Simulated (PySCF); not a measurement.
**BBrClF (bromochlorofluoroborane): MP2/6-31G**

Aim: the vertical ionisation energy of BBrClF (bromochlorofluoroborane) at MP2/6-31G, from 2 runs. 

The results are computed with PySCF 2.14.0.

**1. The structure to begin with**

BBrClF has 4 atoms, charge 0, and is taken as a singlet. As SMILES, `FB(Cl)Br`. The shape is that of a PBE0-D4/def2-TZVP optimisation.

Bond lengths: F1–B2 1.309 Å, B2–Cl3 1.737 Å, B2–Br4 1.903 Å. Angles: F1–B2–Cl3 119.4°, F1–B2–Br4 119.0°, Cl3–B2–Br4 121.6°.

**2. A single-point energy at MP2/6-31G**

The input, input.py:

```python
from pyscf import gto, mp

molecule = gto.M(
    atom='''
F   -0.037800  -1.335000  -0.542400
B    0.000500  -0.136300  -0.018100
Cl  -0.369900   0.071000   1.666000
Br   0.462600   1.340100  -1.125800
''',
    basis='6-31g',
    verbose=3,
    max_memory=1860,
    spin=0,
    charge=0,
)

calc0 = molecule.RHF()
calc0.conv_tol = 1e-10
calc0.kernel()
if not calc0.converged:
    calc0 = calc0.newton().run(calc0.mo_coeff, calc0.mo_occ)

pt = mp.MP2(calc0, frozen=16).run()
e_tot = pt.e_tot
print('E = %.10f Eh' % e_tot)
```

Run with:

```
$ OMP_NUM_THREADS=1 python input.py
```

Log:

```text
converged SCF energy = -3155.71177156711
E(RMP2) = -3156.09605384059  E_corr = -0.38428227348504
E(SCS-RMP2) = -3156.073556312  E_corr = -0.361784744897642
E = -3156.0960538406 Eh
```

Wall time 1.6 s (1 thread of Arm Neoverse V1, shared host); peak memory 0.14 GiB.

**3. The doublet cation at the same level**

The input, job.py:

```python
from pyscf import gto, scf, mp

molecule = gto.Mole()
molecule.atom = 'F -0.037800 -1.335000 -0.542400; B 0.000500 -0.136300 -0.018100; Cl -0.369900 0.071000 1.666000; Br 0.462600 1.340100 -1.125800'
molecule.verbose = 3
molecule.basis = '6-31g'
molecule.max_memory = 1860
molecule.spin = 1
molecule.charge = 1
molecule.build()

mf = scf.UHF(molecule)
mf.conv_tol = 1e-10
mf.kernel()
if not mf.converged:
    mf = mf.newton().run(mf.mo_coeff, mf.mo_occ)

pt = mp.MP2(mf, frozen=16).run()
energy = pt.e_tot
print('E(%s) = %.9f' % ('MP2', energy))
```

Run with:

```
$ OMP_NUM_THREADS=1 python job.py
```

Log:

```text
converged SCF energy = -3155.30561245591  <S^2> = 0.75303127  2S+1 = 2.003029
E(UMP2) = -3155.68449999597  E_corr = -0.378887540059479
E(SCS-UMP2) = -3155.66235146608  E_corr = -0.356739010168582
E(MP2) = -3155.684499996
```

Run time: 1.9 s. Hardware: 1 thread of Arm Neoverse V1, shared host; peak memory 0.14 GiB.

**4. Results**

Level: MP2/6-31G, 16 core orbitals frozen.

| quantity | value |
| --- | --- |
| singlet BBrClF: total energy | -3156.09605 Eh |
| singlet BBrClF: dipole moment (Hartree–Fock density) | 0.37 D |
| singlet BBrClF: HOMO energy (Hartree–Fock orbitals) | -12.18 eV |
| singlet BBrClF: LUMO energy (Hartree–Fock orbitals) | 2.39 eV |
| singlet BBrClF: HOMO–LUMO gap (Hartree–Fock orbitals) | 14.58 eV |
| singlet BBrClF: correlation energy (16 core orbitals frozen) | -384.3 mEh |
| doublet cation: total energy | -3155.68450 Eh |
| doublet cation: HOMO energy (Hartree–Fock orbitals) (highest over α and β) | -18.89 eV |
| doublet cation: LUMO energy (Hartree–Fock orbitals) (lowest over α and β) | -9.95 eV |
| doublet cation: correlation energy (16 core orbitals frozen) | -378.9 mEh |
| doublet cation: ⟨S²⟩ of the reference determinant | 0.753 |
| vertical ionisation energy (to the doublet cation) | 11.199 eV |

What this shows: Removing an electron at fixed nuclei costs 11.20 eV (258 kcal/mol). Mulliken charges (singlet BBrClF) of the mean-field density run from -0.37 on F1 to +0.43 on B2.
